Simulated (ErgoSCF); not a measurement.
# H2Te (hydrogen telluride) at B3LYP5/3-21G

What is the vertical ionisation energy of H2Te (hydrogen telluride) at B3LYP5/3-21G? 

The calculation is run with ErgoSCF 3.8.

4 further runs of the same task are left out: 1 that didn't finish, 3 set aside as unsound or not needed.

## 1. The system as given

H2Te has 3 atoms, charge 0, and is taken as a singlet. As SMILES, `[TeH2]`. The coordinates come from a PBE0-D4/def2-TZVP relaxation.

Bond lengths: Te1–H2 1.656 Å, Te1–H3 1.656 Å. Angles: H2–Te1–H3 90.4°.

## 2. A single-point energy at B3LYP5/3-21G

Input file mol.xyz:

```xyz
3

Te     0.579000    -0.464000     0.259000
H      0.251700     1.159200     0.266100
H     -0.841600    -0.760100    -0.538300
```

Launch:

```sh
$ ergo -m mol.xyz -e 'set_nthreads("env")' -e 'basis = "3-21G"' -e 'tmpdir = "."' -e 'scf.max_number_of_iterations = 100' -e 'scf.output_mulliken_pop = 1' -e 'run "B3LYP"'
```

The program printed, cut to the lines that bear on the results:

```text
[...]
INDF Weighted mixed functional:
[...]
INSC Energy   1 =      -5978.99722386676
[...]
INDE PURIFICATION CONVERGED after 26 iterations
[...]
INDE PURIFICATION CONVERGED after 35 iterations
[...]
INDE PURIFICATION CONVERGED after 33 iterations
[...]
INDE PURIFICATION CONVERGED after 33 iterations
[...]
INDE E(LUMO) - E(HOMO) <=          0.22036430408 =          5.99641822177 eV
[...]
INSC Energy  11 =      -6586.32076518138  ( diff      0.000000000005457 )
[...]
RESC CONVERGED after  11 iterations.
RESC FINAL ENERGY:      -6586.32076518138
[...]
INSC SCF: dipole_moment_x [atomic units] =      -0.23297152
INSC SCF: dipole_moment_y [atomic units] =       0.17678656
INSC SCF: dipole_moment_z [atomic units] =      -0.10533348
[...]
```

Run time: 4.2 s. Hardware: 1 thread of Arm Neoverse V1, shared host; peak memory 0.26 GiB.

## 3. The doublet cation

Input file molecule.xyz:

```xyz
3

Te     0.579000    -0.464000     0.259000
H      0.251700     1.159200     0.266100
H     -0.841600    -0.760100    -0.538300
```

Launch:

```sh
$ ergo -m molecule.xyz -e 'set_nthreads(1)' -e 'charge = 1' -e 'scf.output_mulliken_pop = 1' -e 'tmpdir = "."' -e 'scf.max_number_of_iterations = 100' -e 'basis = "3-21G"' -e 'spin_polarization = 1' -e 'run "B3LYP"'
```

The program printed:

```text
[...]
INDF Weighted mixed functional:
[...]
INSC Energy   1 =      -5900.53027985449
[...]
INDE PURIFICATION CONVERGED after 26 iterations
[...]
INDE PURIFICATION CONVERGED after 44 iterations
[...]
INDE PURIFICATION CONVERGED after 35 iterations
[...]
INDE E(LUMO) - E(HOMO) <=          0.18794783027 =          5.11432102809 eV
[...]
INSC Energy  12 =      -6585.99282733407  ( diff     -0.000000000010914 )
[...]
RESC CONVERGED after  12 iterations.
RESC FINAL ENERGY:      -6585.99282733407
RESC FINAL <S2> =          0.75178596075
[...]
INSC SCF: dipole_moment_x [atomic units] =       0.64157208
INSC SCF: dipole_moment_y [atomic units] =      -0.53325515
INSC SCF: dipole_moment_z [atomic units] =       0.28482885
[...]
```

It took 6.6 s on 1 thread of Arm Neoverse V1, shared host; peak memory 0.26 GiB.

## 4. Summary of results

At B3LYP5/3-21G:

| quantity | value |
| --- | --- |
| singlet H2Te: total energy | -6586.32077 Eh |
| singlet H2Te: dipole moment | 0.79 D |
| doublet cation: total energy | -6585.99283 Eh |
| doublet cation: ⟨S²⟩ | 0.752 |
| vertical ionisation energy (to the doublet cation) | 8.924 eV |

What this shows: The vertical ionisation energy comes to 8.92 eV (206 kcal/mol). Relativity is left out (singlet H2Te) although the molecule holds a heavy atom. Mulliken charges (doublet cation) run from +0.02 on H3 to +0.96 on Te1; they depend strongly on the basis. Relativity is left out (doublet cation) although the molecule holds a heavy atom.
